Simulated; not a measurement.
**CH2I (charge +1): harmonic frequencies at the relaxed geometry, by script**

At which frequencies does CH2I (charge +1) vibrate? Aim: harmonic frequencies at the relaxed geometry, for CH2I (charge +1), run from a script.

Computed with an electronic-structure code through its Python package. Level of theory: B3LYP/def2-SVP.

**1. Starting point**

Bond lengths: C1–I2 2.022 Å, C1–H3 1.083 Å, C1–H4 1.083 Å. Angles: I2–C1–H3 120.0°, I2–C1–H4 120.0°, H3–C1–H4 120.1°.

No structure file is read: the coordinates are typed or built in the script.

**2. The code**

run_freq.py

```python
"""Vibrations and zero-point energy of CH2I(+)."""

import itertools

import dft as az
from ase import Atoms
from ase.data import atomic_numbers, covalent_radii
from ase.thermochemistry import IdealGasThermo
import numpy as np

BASIS_SET = "def2-SVP"
XC = "b3lyp"
CHARGE = 1

GEOMETRY = """
C    -0.23140    0.01100    0.03980
I     1.75880   -0.08350   -0.30260
H    -0.81740    0.81110   -0.39440
H    -0.71000   -0.73860    0.65720
"""

molecule = az.Crystal.molecule()
for line in GEOMETRY.strip().splitlines():
    symbol, *xyz = line.split()
    molecule = molecule.atom(symbol, [float(v) for v in xyz])

calculation = (
    molecule.calculation()
    .basis(gaussian=BASIS_SET)  # the orbital basis, by name
    .functional(XC)
    .charge(CHARGE)  # electrons removed from the neutral system
)
symbols = [site.symbol for site in molecule.cartesian_sites]
start = np.array([site.position_ang for site in molecule.cartesian_sites], dtype=float)
data = calculation.relax(force_tolerance=0.003).run(threads=1, pin="off").report
end = np.array(data["positions_ang"])

# pairs closer than 1.2 times the sum of covalent radii, before or after
radius = [covalent_radii[atomic_numbers[s]] for s in symbols]
span = lambda where, i, j: np.linalg.norm(where[i] - where[j])
bonded = [(i, j) for i, j in itertools.combinations(range(len(symbols)), 2) if min(span(start, i, j), span(end, i, j)) < 1.2 * (radius[i] + radius[j])]
print("pair        before    after (A)")
for i, j in bonded:
    print(f"{symbols[i]}{i}-{symbols[j]}{j}".ljust(10), f"{span(start, i, j):8.4f} {span(end, i, j):8.4f}")

# same settings at the minimum
minimum = az.Crystal.molecule()
for symbol, place in zip(symbols, end):
    minimum = minimum.atom(symbol, place.tolist())
vibrating = (
    minimum.calculation()
    .basis(gaussian=BASIS_SET)
    .functional(XC)
    .charge(CHARGE)
    .phonons(temperatures=(200, 600, 100))
)
vib = vibrating.run(threads=1, pin="off").report["vibrations"]
sums = vib["harmonic_sums"]
modes = [m["omega_inv_cm"] for m in sums["modes_at_gamma"] if m["rigid_motion"] == "no"]
print("frequencies (1/cm):", " ".join(f"{w:.0f}" for w in modes))
print("imaginary modes:", sum(w < 0 for w in modes), " zero-point energy:", round(sums["zero_point_energy_ev"], 4), "eV")
# rigid rotor and ideal gas, symmetry number taken as one
gas = IdealGasThermo(vib_energies=[w / 8065.544 for w in modes if w > 0], geometry="linear" if len(modes) == 3 * len(symbols) - 5 else "nonlinear",
                     atoms=Atoms(symbols, positions=end), symmetrynumber=1, spin=0.0)
print(f"H(298 K) - E = {gas.get_enthalpy(298.15, verbose=False):.4f} eV")
print(f"S(298 K, 1 bar) = {96485.33 * gas.get_entropy(298.15, 1e5, verbose=False):.1f} J/(mol K) with symmetry number 1")
```

**3. The calls as engine input**

The package turns the script's settings into the engine's input (first run):

```yaml
crystal:
  periodic: [false, false, false]
  atoms:
    - { symbol: C, position_ang: [-0.2314, 0.011, 0.0398] }
    - { symbol: I, position_ang: [1.7588, -0.0835, -0.3026] }
    - { symbol: H, position_ang: [-0.8174, 0.8111, -0.3944] }
    - { symbol: H, position_ang: [-0.71, -0.7386, 0.6572] }
basis:
  gaussian:
    orbitals: def2-SVP
hamiltonian:
  xc: b3lyp
total_charge: 1.0
relax:
  f_tol: 0.003
```

**4. The run**

On the command line:

```
python run_freq.py
```

Output:

```text
pair        before    after (A)
C0-I1        2.0216   1.9591
C0-H2        1.0826   1.0995
C0-H3        1.0827   1.0995
frequencies (1/cm): 746 877 998 1392 3107 3255
imaginary modes: 0  zero-point energy: 0.6432 eV
H(298 K) - E = 0.7514 eV
S(298 K, 1 bar) = 256.9 J/(mol K) with symmetry number 1
```

It took 20 s on 1 thread of Arm Neoverse V1, shared host; peak memory 0.23 GiB.

**5. What changed from run to run**

The engine's inputs for the other runs:

Run 2, against run 1:

```diff
@@ -4,4 +4,4 @@
-    - { symbol: C, position_ang: [-0.2314, 0.011, 0.0398] }
-    - { symbol: I, position_ang: [1.7588, -0.0835, -0.3026] }
-    - { symbol: H, position_ang: [-0.8174, 0.8111, -0.3944] }
-    - { symbol: H, position_ang: [-0.71, -0.7386, 0.6572] }
+    - { symbol: C, position_ang: [-0.21158322144567604, 0.010043454066470184, 0.036403275365149236] }
+    - { symbol: I, position_ang: [1.7170345017106388, -0.0815053544297071, -0.2954228017946797] }
+    - { symbol: H, position_ang: [-0.8072297327466158, 0.8223903150624965, -0.4043068094098647] }
+    - { symbol: H, position_ang: [-0.6982215475183471, -0.7509284146992595, 0.6633263358393953] }
@@ -14,2 +14,5 @@
-relax:
-  f_tol: 0.003
+phonons:
+  temperatures:
+    t_min: 200.0
+    t_max: 600.0
+    t_step: 100.0
```

**6. The engine's runs**

From the records of these 2 runs:

```
run  kind of run  energy from run 1 (eV)  SCF cycles in all  CPU time (s)
  1   relaxation                  0.0000                 61           9.1
  2      phonons                  0.0000                 65            10
```

**7. How the relaxation of run 1 went**

Step by step:

```
step  energy from step 1 (eV)  largest force component (eV/Å)
   1                   0.0000                          1.8268
   2                  -0.0529                          0.3519
   3                  -0.0563                          0.0598
   4                  -0.0554                          0.2898
   5                  -0.0563                          0.0006
```

Step 1 is the start. Step 4 was tried and not accepted.

Before: Bond lengths: C1–I2 2.022 Å, C1–H3 1.083 Å, C1–H4 1.083 Å. Angles: I2–C1–H3 120.0°, I2–C1–H4 120.0°, H3–C1–H4 120.1°.

After: Bond lengths: C1–I2 1.959 Å, C1–H3 1.100 Å, C1–H4 1.100 Å. Angles: I2–C1–H3 120.0°, I2–C1–H4 120.0°, H3–C1–H4 120.0°.

**8. Harmonic frequencies**

Frequencies (cm⁻¹; negative: imaginary): 746, 877, 998, 1392, 3107, 3255.

**9. Outcome**

```
                             quantity        value
                        runs compared            2
     moves of the relaxation of run 1            3
               energy gained in run 1     0.056 eV
last largest force component of run 1  0.0006 eV/Å
                    highest frequency    3255 cm⁻¹
                      imaginary modes            0
                    zero-point energy     0.643 eV
```

Run 1: The relaxation took 3 moves; the largest shift is 0.042 Å, of atom 2 (I). All frequencies are real, so the geometry is a minimum. The values are harmonic; measured fundamentals also hold anharmonic shifts, mostly downward for stretches. What to keep in mind:
- The frequencies are harmonic and unscaled, in a modest basis.
- def2 sets replace the cores of elements past krypton by effective core potentials.
- b3lyp holds the VWN-RPA fit, as in Gaussian; the form of ORCA and Turbomole is b3lyp5.
- The entropy takes a symmetry number of 1; a symmetric molecule's is lower by R ln(sigma).
